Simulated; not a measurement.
# Mn2Sn (P6_3/mmc): a single-point run

Aim: a sound single-point run of Mn2Sn (P6_3/mmc). The structure is shown as the input types it.

Method: DFT LDA, scalar-relativistic, plane waves, PAW.

1 further run of the same task is left out (set aside as unsound or not needed).

## 1. The starting structure

It takes space group P6_3/mmc (No. 194, hexagonal). Conventional cell: a = 4.380 Å, b = 4.380 Å, c = 5.500 Å, α = 90.00°, β = 90.00°, γ = 120.00°. Mn (site symmetry -3m) has 8 Mn at 2.75 to 2.88 Å and 6 Sn at 2.88 Å as nearest neighbours. Mn (site symmetry -6m2) is surrounded by 5 Sn at 2.53 to 2.75 Å and 6 Mn at 2.88 Å. Sn (site symmetry -6m2) has 11 Mn at 2.53 to 2.88 Å as nearest neighbours.

Coordinates:

```cif
data_structure
_symmetry_space_group_name_H-M 'P6_3/mmc'
_symmetry_Int_Tables_number 194
_cell_length_a 4.3800
_cell_length_b 4.3800
_cell_length_c 5.5000
_cell_angle_alpha 90.000
_cell_angle_beta 90.000
_cell_angle_gamma 120.000
_cell_volume 91.38
loop_
_atom_site_label
_atom_site_type_symbol
_atom_site_symmetry_multiplicity
_atom_site_Wyckoff_symbol
_atom_site_fract_x
_atom_site_fract_y
_atom_site_fract_z
_atom_site_occupancy
Mn1 Mn 2 a 0.00000 0.00000 0.00000 1
Mn2 Mn 2 d 0.33333 0.66667 0.75000 1
Sn1 Sn 2 c 0.33333 0.66667 0.25000 1
```

## 2. Input and run

File input.yaml:

```yaml
crystal:
  lattice:
    - [4.380000173805, -5.773500598996e-11, 0.0]
    - [-2.190000086853, 3.793191419124, 0.0]
    - [0.0, 0.0, 5.5000009081]
  atoms:
    - { symbol: Mn, position: [0.0, 0.0, 0.0], spin: 3.5 }
    - { symbol: Mn, position: [0.0, 0.0, 0.5], spin: 3.5 }
    - { symbol: Mn, position: [0.3333333333333, 0.6666666666667, 0.75], spin: 3.5 }
    - { symbol: Mn, position: [0.6666666666667, 0.3333333333333, 0.25], spin: 3.5 }
    - { symbol: Sn, position: [0.3333333333333, 0.6666666666667, 0.25] }
    - { symbol: Sn, position: [0.6666666666667, 0.3333333333333, 0.75] }
basis:
  ecutwfc: 420
  ecutrho_ratio: 4
kpoints:
  mp_grid: { grid: [8, 8, 6] }
hamiltonian:
  xc: lda
scf:
  occupations: { method: gaussian, width: 0.05 }
  convergence: { dr2_threshold: 1.0e-16 }
  max_iter: 75
output:
  forces: true
  stress: true
magnetization:
  spin_polarized: true
```

On the command line:

```bash
dft run input.yaml --threads 8 --pin off --max-ram 15360MiB --backend cpu --events-out ev --progress --plain --runs-dir out
```

Standard output:

```text
Warning: RAYON_NUM_THREADS=8 ignored (pool sized by the plan → 8); use --threads N
Engine: dft, x86_64-unknown-linux-gnu
Pseudopotentials: kind: paw
Pseudopotential: Mn, paw, valence charge 15, recommended cutoff 420 eV (normal), Mn.paw
Pseudopotential: Sn, paw, valence charge 14, recommended cutoff 420 eV (normal), Sn.paw
Functional definition: SPW92
  exchange = slater_x
  correlation = pw_c
Crystal: 6 atoms, lattice volume = 91.378 Å³
Basis set: ecut = 420 eV, 1813 PW (Γ)
Bands: 62, of which v1, the nominal top of the filled ones, is band 44 counted from 1 (43 counted from 0)
Symmetry: 24 space group operations
Space group: P63/mmc (ITA 194), of the structure as read, at distance tolerance 4.5e-5 Å
Magnetic group: BNS 194.263 (UNI 1493), of the structure as read, at distance tolerance 4.5e-5 Å
k-points: 40 of 384
Non-local potential: Mn, projectors of the file, l = 0: 3, l = 1: 2, l = 2: 3, l = 3: 1
Non-local potential: Sn, projectors of the file, l = 0: 2, l = 1: 2, l = 2: 2, l = 3: 2
PAW form: soft (Blöchl's): semilocal exchange-correlation on the pseudo side does not see the compensation charge
PAW frozen core: Mn, regenerated for the run's functional, and the local potential with it (the file was generated under x = pbe(κ = 0.804, μ = 0.2195149727645171), c = pbe(β = 0.06672455060314922))
PAW frozen core: Sn, regenerated for the run's functional, and the local potential with it (the file was generated under x = pbe(κ = 0.804, μ = 0.2195149727645171), c = pbe(β = 0.06672455060314922))
PAW one-centre angular grid: Mn, 590 points (default); XC on 64 Gauss nodes
PAW one-centre angular grid: Sn, 590 points (default); XC on 64 Gauss nodes
Initial density: superposition of atomic densities (chi_scale 0.1, normalization cell)
Starting moments: Σ|m| = 14 μB on 4 of 6 sites
Initial wavefunctions: pseudopotential atomic-orbital guess
Functional: x = slater, c = lda
iter 1 solved again at ethr=2.07e-3 eV; its pass at ethr=3.10e-3 eV (dr2=1.83e0 eV) is discarded
SCF iter   1: F=—  HF=-27120.122673 eV  |F-HF|=—  |Δ(HF+E_count)|=         —  Δρ=7.68e-2 (↑7.68e-2 ↓4.42e-2)  dr2=1.83e0  dr2_m=2.80e0  M=10.329 μB ∫|m|=10.677 μB  β_m=0.30  ethr=2.07e-3  ⟨swp⟩=1.5  Hψ=25117  notcnv=0
Mixer restart at iter 1: flushing history
preconditioner: auto → Kerker (q_TF=auto, 2.711 Å⁻¹)  [metal: Δε(μ)=0.003 eV  Ē_g=13.341 eV  σ=0.050 eV  W_gap=0.04  n_scr=22 (ndim 8)  ℏωp=29.1 eV  f_vac=0.000  D(μ)=5.78/eV (n_scr^D=58)]
spin=Collinear: Kerker preconditioning applied to the charge; magnetization (m = ρ↑ − ρ↓) channel mixes plain (no charge-response kernel on spin).
SCF iter   2: F=—  HF=-27119.410883 eV  |F-HF|=—  |Δ(HF+E_count)|=   7.12e-1  Δρ=2.53e-2 (↑1.99e-2 ↓2.53e-2)  dr2=6.31e-1  dr2_m=3.39e-1  M=11.167 μB ∫|m|=11.595 μB  β_m=0.37  ethr=2.07e-3  ⟨swp⟩=2.5  Hψ=7368  notcnv=0
SCF iter   3: F=—  HF=-27120.853581 eV  |F-HF|=—  |Δ(HF+E_count)|=    1.44e0  Δρ=1.75e-2 (↑8.67e-3 ↓1.75e-2)  dr2=5.91e-1  dr2_m=7.03e-2  M=11.253 μB ∫|m|=11.725 μB  β_m=0.68  ethr=7.17e-4  ⟨swp⟩=2.2  Hψ=6834  notcnv=0  defer=508
SCF iter   4: F=—  HF=-27122.106376 eV  |F-HF|=—  |Δ(HF+E_count)|=    1.25e0  Δρ=6.92e-3 (↑6.92e-3 ↓5.04e-3)  dr2=1.17e-1  dr2_m=1.55e-2  M=11.002 μB ∫|m|=11.509 μB  β_m=0.80  ethr=6.71e-4  ⟨swp⟩=3.0  Hψ=8701  notcnv=0  defer=535
SCF iter   5: F=—  HF=-27122.052411 eV  |F-HF|=—  |Δ(HF+E_count)|=         —  Δρ=6.15e-3 (↑6.15e-3 ↓2.95e-3)  dr2=5.51e-2  dr2_m=2.76e-3  M=10.955 μB ∫|m|=11.453 μB  β_m=0.80  ethr=1.32e-4  ⟨swp⟩=2.9  Hψ=8986  notcnv=0  defer=546
Mixer restart at iter 5: flushing history
SCF iter   6: F=—  HF=-27122.076424 eV  |F-HF|=—  |Δ(HF+E_count)|=   2.40e-2  Δρ=8.30e-3 (↑8.30e-3 ↓2.23e-3)  dr2=6.22e-2  dr2_m=1.14e-2  M=11.006 μB ∫|m|=11.501 μB  β_m=0.59  ethr=6.26e-5  ⟨swp⟩=2.6  Hψ=9326  notcnv=0  defer=546
SCF iter   7: F=—  HF=-27122.063488 eV  |F-HF|=—  |Δ(HF+E_count)|=   1.29e-2  Δρ=1.18e-3 (↑7.14e-4 ↓1.18e-3)  dr2=1.88e-3  dr2_m=2.17e-4  M=10.988 μB ∫|m|=11.486 μB  β_m=0.80  ethr=6.26e-5  ⟨swp⟩=2.3  Hψ=7757  notcnv=0  defer=546
SCF iter   8: F=—  HF=-27122.065758 eV  |F-HF|=—  |Δ(HF+E_count)|=   2.27e-3  Δρ=5.11e-4 (↑5.11e-4 ↓3.05e-4)  dr2=1.06e-4  dr2_m=1.04e-4  M=11.007 μB ∫|m|=11.507 μB  β_m=0.90  ethr=2.14e-6  ⟨swp⟩=2.0  Hψ=7760  notcnv=0  defer=546
SCF iter   9: F=—  HF=-27122.065804 eV  |F-HF|=—  |Δ(HF+E_count)|=   4.62e-5  Δρ=2.11e-4 (↑2.11e-4 ↓1.75e-4)  dr2=1.15e-4  dr2_m=2.54e-6  M=11.004 μB ∫|m|=11.504 μB  β_m=0.80  ethr=1.21e-7  ⟨swp⟩=2.0  Hψ=8184  notcnv=0  defer=546
SCF iter  10: F=—  HF=-27122.065792 eV  |F-HF|=—  |Δ(HF+E_count)|=   1.23e-5  Δρ=7.29e-5 (↑7.29e-5 ↓5.68e-5)  dr2=7.07e-6  dr2_m=1.36e-6  M=11.005 μB ∫|m|=11.506 μB  β_m=0.75  ethr=1.21e-7  ⟨swp⟩=2.0  Hψ=7737  notcnv=0  defer=546
SCF iter  11: F=—  HF=-27122.065789 eV  |F-HF|=—  |Δ(HF+E_count)|=   2.85e-6  Δρ=6.02e-5 (↑6.02e-5 ↓2.73e-5)  dr2=2.79e-6  dr2_m=9.31e-7  M=11.004 μB ∫|m|=11.504 μB  β_m=0.87  ethr=8.03e-9  ⟨swp⟩=2.0  Hψ=8228  notcnv=0  defer=546
SCF iter  12: F=—  HF=-27122.065789 eV  |F-HF|=—  |Δ(HF+E_count)|=   7.02e-7  Δρ=2.80e-5 (↑2.80e-5 ↓6.43e-6)  dr2=6.80e-7  dr2_m=1.26e-7  M=11.004 μB ∫|m|=11.505 μB  β_m=0.83  ethr=3.17e-9  ⟨swp⟩=2.0  Hψ=5855  notcnv=0  defer=546
SCF iter  13: F=—  HF=-27122.065789 eV  |F-HF|=—  |Δ(HF+E_count)|=   3.94e-8  Δρ=8.09e-6 (↑8.09e-6 ↓3.77e-6)  dr2=1.08e-7  dr2_m=5.68e-9  M=11.004 μB ∫|m|=11.505 μB  β_m=0.92  ethr=7.72e-10  ⟨swp⟩=2.4  Hψ=6707  notcnv=0  defer=546
SCF iter  14: F=—  HF=-27122.065789 eV  |F-HF|=—  |Δ(HF+E_count)|=   1.10e-8  Δρ=2.16e-6 (↑2.16e-6 ↓1.03e-6)  dr2=9.19e-9  dr2_m=4.97e-10  M=11.004 μB ∫|m|=11.505 μB  β_m=0.96  ethr=1.22e-10  ⟨swp⟩=2.0  Hψ=5732  notcnv=0  defer=546
SCF iter  15: F=—  HF=-27122.065789 eV  |F-HF|=—  |Δ(HF+E_count)|=   1.27e-9  Δρ=3.16e-7 (↑3.16e-7 ↓2.26e-7)  dr2=1.49e-10  dr2_m=1.33e-11  M=11.004 μB ∫|m|=11.505 μB  β_m=0.98  ethr=1.04e-11  ⟨swp⟩=2.0  Hψ=5982  notcnv=0  defer=546
SCF iter  16: F=—  HF=-27122.065789 eV  |F-HF|=—  |Δ(HF+E_count)|=  1.46e-11  Δρ=1.17e-7 (↑4.24e-8 ↓1.17e-7)  dr2=1.21e-11  dr2_m=3.98e-12  M=11.004 μB ∫|m|=11.505 μB  β_m=0.98  ethr=1.69e-13 (applied; sched 1.00e-12)  ⟨swp⟩=2.0  Hψ=6236  notcnv=0  defer=547
SCF iter  17: F=—  HF=-27122.065789 eV  |F-HF|=—  |Δ(HF+E_count)|=    0.00e0  Δρ=2.88e-8 (↑2.66e-8 ↓2.88e-8)  dr2=2.69e-12  dr2_m=1.46e-13  M=11.004 μB ∫|m|=11.505 μB  β_m=0.99  ethr=1.38e-14 (applied; sched 1.00e-12)  ⟨swp⟩=2.0  Hψ=5887  notcnv=0  defer=547
SCF iter  18: F=—  HF=-27122.065789 eV  |F-HF|=—  |Δ(HF+E_count)|=  3.64e-12  Δρ=1.86e-8 (↑1.86e-8 ↓8.90e-9)  dr2=6.24e-13  dr2_m=2.22e-14  M=11.004 μB ∫|m|=11.505 μB  β_m=0.94  ethr=3.06e-15 (applied; sched 1.00e-12)  ⟨swp⟩=2.0  Hψ=6043  notcnv=0  defer=547
SCF iter  19: F=—  HF=-27122.065789 eV  |F-HF|=—  |Δ(HF+E_count)|=  3.64e-12  Δρ=6.07e-9 (↑3.21e-9 ↓6.07e-9)  dr2=3.45e-14  dr2_m=1.11e-14  M=11.004 μB ∫|m|=11.505 μB  β_m=0.97  ethr=7.09e-16 (applied; sched 1.00e-12)  ⟨swp⟩=2.1  Hψ=6139  notcnv=0  defer=547
SCF iter  20: F=—  HF=-27122.065789 eV  |F-HF|=—  |Δ(HF+E_count)|=    0.00e0  Δρ=9.94e-10 (↑9.94e-10 ↓8.40e-10)  dr2=2.08e-15  dr2_m=3.25e-16  M=11.004 μB ∫|m|=11.505 μB  β_m=0.99  ethr=3.92e-17 (applied; sched 1.00e-12)  ⟨swp⟩=2.0  Hψ=6223  notcnv=0  defer=547
SCF iter  21: F=—  HF=-27122.065789 eV  |F-HF|=—  |Δ(HF+E_count)|=  7.28e-12  Δρ=3.60e-10 (↑3.60e-10 ↓3.39e-10)  dr2=4.24e-16  dr2_m=2.31e-18  M=11.004 μB ∫|m|=11.505 μB  β_m=0.93  ethr=2.37e-18 (applied; sched 1.00e-12)  ⟨swp⟩=2.0  Hψ=6177  notcnv=0  defer=547
SCF iter  22: F=—  HF=-27122.065789 eV  |F-HF|=—  |Δ(HF+E_count)|=  7.28e-12  Δρ=1.50e-10 (↑8.47e-11 ↓1.50e-10)  dr2=4.79e-17  dr2_m=2.36e-18  M=11.004 μB ∫|m|=11.505 μB  β_m=0.96  ethr=9.19e-19 (applied; sched 1.00e-12)  ⟨swp⟩=1.1  Hψ=4995  notcnv=0  defer=547
SCF iter  23: F=-27122.065789 eV  HF=-27122.065789 eV  |F-HF|=3.64e-12  |Δ(HF+E_count)|=  7.28e-12  Δρ=1.31e-10 (↑5.42e-11 ↓1.31e-10)  dr2=4.18e-17  dr2_m=1.31e-18  M=11.004 μB ∫|m|=11.505 μB  ethr=1.00e-12  ⟨swp⟩=1.0  Hψ=10240  notcnv=0
SCF 1 converged in 23 iterations: F = -27122.065789 eV  dr2 = 4.18e-17
WARN: an SCF from antiferromagnetic starting moments (-3.50, -3.50, 3.50, 3.50, 0.00, 0.00 Bohr magnetons, atom by atom) was not made, by what the run has read of turns of its moments that order reads lower: the deck asks for what bars it, or types moments that do (magnetization.spin_polarized, in the input reference, names some of the keys), or the run goes by scf.lower_state_search: light, the default, which as a rule tries one only behind a close that has lost an order of both signs, or on which an open d or half-filled 4f shell of a PAW file has lost a moment that was set nearer to Hund's than to what is left; or, under a Hubbard U, one that names an f shell that the input leaves bare beside given moments, or a larger moment for a shell of low spin that is given one. standard, with a start from the atoms, tries one behind each close (in a relaxation, ahead of its steps or at their end). To set out from that order, type those moments (crystal.atoms[].spin; where shells were raised to Hund's moment, beside crystal.symmetry.detect: false) under scf.lower_state_search: light. The bands of the close that named these starting moments, or of the one ahead of a search that led to it (under cold or Methfessel-Paxton smearing those of the Gaussian ahead of it) read a cost of -223.46 meV for the turn to them, carried on from a small turn (-223.46 by the pairs of d shells alone)
SCF converged after 23 iterations
Magnetization: 11.0044 μB (49.5022 up, 38.4978 down)
Absolute magnetization: 11.5102 μB (∫|ρ↑−ρ↓|, with the PAW one-centre terms)
Spin contamination: 0.1699 ħ² per cell (⟨S²⟩ above its minimum at these occupations)
Per-site moments (μB) at R_I (Å): [(2.7476490836050527, 1.1343751872956251), (2.747649083605053, 1.1343751872956251), (2.643509506341202, 1.0431276402511964), (2.6435095063412035, 1.0431276402511964), (-0.05661239419613977, 1.0431276402511964), (-0.0566123941961395, 1.0431276402511964)]
Free energy (F): -27122.065789 eV
Harris-Foulkes:  -27122.065789 eV  (|F-HF|=3.64e-12)
Internal energy: -27122.058209 eV  (E = F + TS)
E sigma→0 (E₀):  -27122.061999 eV
Entropy (-TS):   -0.007580 eV (-1.263 meV/atom)
Fermi energy:    16.064638 eV
--- Per-component energies (eV) ---
  E_band       = -876.890168
  E_kinetic    = 1610.107724
  E_local      = -8638.172910  (includes V_loc(G=0)·N_el)
  E_nonlocal   = 944.831047
  E_hartree    = 3961.570667
  E_xc         = -1210.102769
  E_vxc        = -779.581519  (∫ρ·V_xc dr)
  E_paw        = -12978.861788  (= ΣΔE_a)
  E_vpaw       = -1937.215803  (= ΣTr[D̂ρ^β])
  E_aug_tail   = -0.000042  (compensation charges beyond the density's cutoff)
  E_ewald      = -10813.815747
  E_core_change = 2.385609  (= ΣΔE_core)
  E_smearing   = -0.007580  (= −TS)
  E_closure    = 0.000000  (closes the sum)
  Σ components = -27122.065789   (vs F -27122.065789, Δ=0.00e0)
--- Forces (eV/Å), atoms counted from 1 ---
  atom   1  Mn     0.00000000     0.00000000     0.00000000
  atom   2  Mn    -0.00000000     0.00000000     0.00000000
  atom   3  Mn     0.00000000    -0.00000000     0.00000000
  atom   4  Mn    -0.00000000     0.00000000     0.00000000
  atom   5  Sn     0.00000000    -0.00000000     0.00000000
  atom   6  Sn    -0.00000000     0.00000000     0.00000000
  max |Σ_I F_I| component: 1.39e-17 eV/Å
--- Stress (GPa, compression-positive) ---
       -4.608860      -0.000000       0.000000
       -0.000000      -4.608860       0.000000
        0.000000       0.000000     -12.045369
  P = ⅓ Tr σ = -7.0877 GPa (-70.877 kbar)
```

Caution: the run may have ended on a state that is not the lowest.

Wall time 14 s (8 threads of Intel Xeon at 2.70GHz, shared host); peak memory 0.82 GiB.

## 3. Checking the result

This run ends as converged, with warnings (other magnetic order). Its log warns: «an SCF from antiferromagnetic starting moments (-3.50, -3.50, 3.50, 3.50, 0.00, 0.00 Bohr magnetons, atom by atom) was not made ...»

In the input, scf.convergence.dr2_threshold is 1.0e-16. What could go wrong: threshold needlessly tight. Once met, so tight a threshold does no harm; it costs cycles.

The test: delete scf.convergence.dr2_threshold (the default then holds).

## 4. Second run, to compare

Besides the cure, the input differs in scf.max_iter, output requests.

File input.yaml:

```yaml
crystal:
  lattice:
    - [4.3800001738, 0.0, 0.0]
    - [-2.1900000868, 3.7931914191, 0.0]
    - [0.0, 0.0, 5.5000009081]
  atoms:
    - { symbol: Mn, position: [0.0, 0.0, 0.0], spin: 3.5 }
    - { symbol: Mn, position: [0.0, 0.0, 0.5], spin: 3.5 }
    - { symbol: Mn, position: [0.3333333333, 0.6666666667, 0.75], spin: 3.5 }
    - { symbol: Mn, position: [0.6666666667, 0.3333333333, 0.25], spin: 3.5 }
    - { symbol: Sn, position: [0.3333333333, 0.6666666667, 0.25] }
    - { symbol: Sn, position: [0.6666666667, 0.3333333333, 0.75] }
basis:
  ecutwfc: 420
  ecutrho_ratio: 4
kpoints:
  mp_grid: { grid: [8, 8, 6] }
hamiltonian:
  xc: lda
scf:
  occupations: { method: gaussian, width: 0.05 }
output:
  forces: true
  stress: true
  eigenvalues: true
  populations: true
magnetization:
  spin_polarized: true
```

On the command line:

```bash
dft run input.yaml --threads 8 --pin off --max-ram 15360MiB --backend cpu --events-out ev --progress --plain --runs-dir out
```

The main lines of its log:

```text
[...]
Basis set: ecut = 420 eV, 1813 PW (Γ)
[...]
Magnetic group: BNS 194.263 (UNI 1493), of the structure as read, at distance tolerance 4.5e-5 Å
k-points: 40 of 384
[...]
SCF iter   1: F=—  HF=-27120.122673 eV  |F-HF|=—  |Δ(HF+E_count)|=         —  Δρ=7.68e-2 (↑7.68e-2 ↓4.42e-2)  dr2=1.83e0  dr2_m=2.80e0  M=10.329 μB ∫|m|=10.677 μB  β_m=0.30  ethr=2.07e-3  ⟨swp⟩=1.5  Hψ=25117  notcnv=0
[...]
preconditioner: auto → Kerker (q_TF=auto, 2.711 Å⁻¹)  [metal: Δε(μ)=0.003 eV  Ē_g=13.341 eV  σ=0.050 eV  W_gap=0.04  n_scr=22 (ndim 8)  ℏωp=29.1 eV  f_vac=0.000  D(μ)=5.78/eV (n_scr^D=58)]
[...]
SCF iter   2: F=—  HF=-27119.410884 eV  |F-HF|=—  |Δ(HF+E_count)|=   7.12e-1  Δρ=2.53e-2 (↑1.99e-2 ↓2.53e-2)  dr2=6.31e-1  dr2_m=3.39e-1  M=11.167 μB ∫|m|=11.595 μB  β_m=0.37  ethr=2.07e-3  ⟨swp⟩=2.5  Hψ=7368  notcnv=0
[...]
SCF iter  14: F=—  HF=-27122.065789 eV  |F-HF|=—  |Δ(HF+E_count)|=   1.09e-8  Δρ=2.16e-6 (↑2.16e-6 ↓1.04e-6)  dr2=9.19e-9  dr2_m=4.97e-10  M=11.004 μB ∫|m|=11.505 μB  β_m=0.96  ethr=1.22e-10  ⟨swp⟩=2.0  Hψ=5738  notcnv=0  defer=546
SCF iter  15: F=-27122.065789 eV  HF=-27122.065789 eV  |F-HF|=2.93e-9  |Δ(HF+E_count)|=   1.11e-9  Δρ=1.10e-6 (↑6.37e-7 ↓1.10e-6)  dr2=3.13e-9  dr2_m=5.88e-11  M=11.004 μB ∫|m|=11.505 μB  ethr=1.04e-11  ⟨swp⟩=8.0  Hψ=20210  notcnv=0
[...]
SCF converged after 15 iterations
Magnetization: 11.0044 μB (49.5022 up, 38.4978 down)
[...]
Free energy (F): -27122.065789 eV
[...]
E sigma→0 (E₀):  -27122.061999 eV
[...]
Fermi energy:    16.064639 eV
[...]
  P = ⅓ Tr σ = -7.0877 GPa (-70.877 kbar)
[...]
```

Run time: 11 s. Hardware: 8 threads of Intel Xeon at 2.70GHz, shared host; peak memory 0.84 GiB.

```
       run     ending  energy change  pressure (GPa)  gap (eV)  abs. moment (μB)  force (eV/Å)  cycles  time
 first try  converged   0.0 meV/atom            -7.1      0.00             11.51          0.00      23  14 s
second try  converged              0            -7.1      0.00             11.51          0.00      15  11 s
```

## 5. Summary of results

```
                           quantity                      value
                          first try   converged, 23 SCF cycles
                 setting under test      dr2_threshold 1.0e-16
                         second try   converged, 15 SCF cycles
energy (zero set by the potentials)             -27122.0658 eV
                           pressure                  -7.09 GPa
                    gap on the mesh  none (metal on this mesh)
                    absolute moment                   11.51 μB
                      largest force                 0.000 eV/Å
```

Both runs end at the same energy: the doubtful setting did not spoil the result here, but it cost 23 cycles against 15.
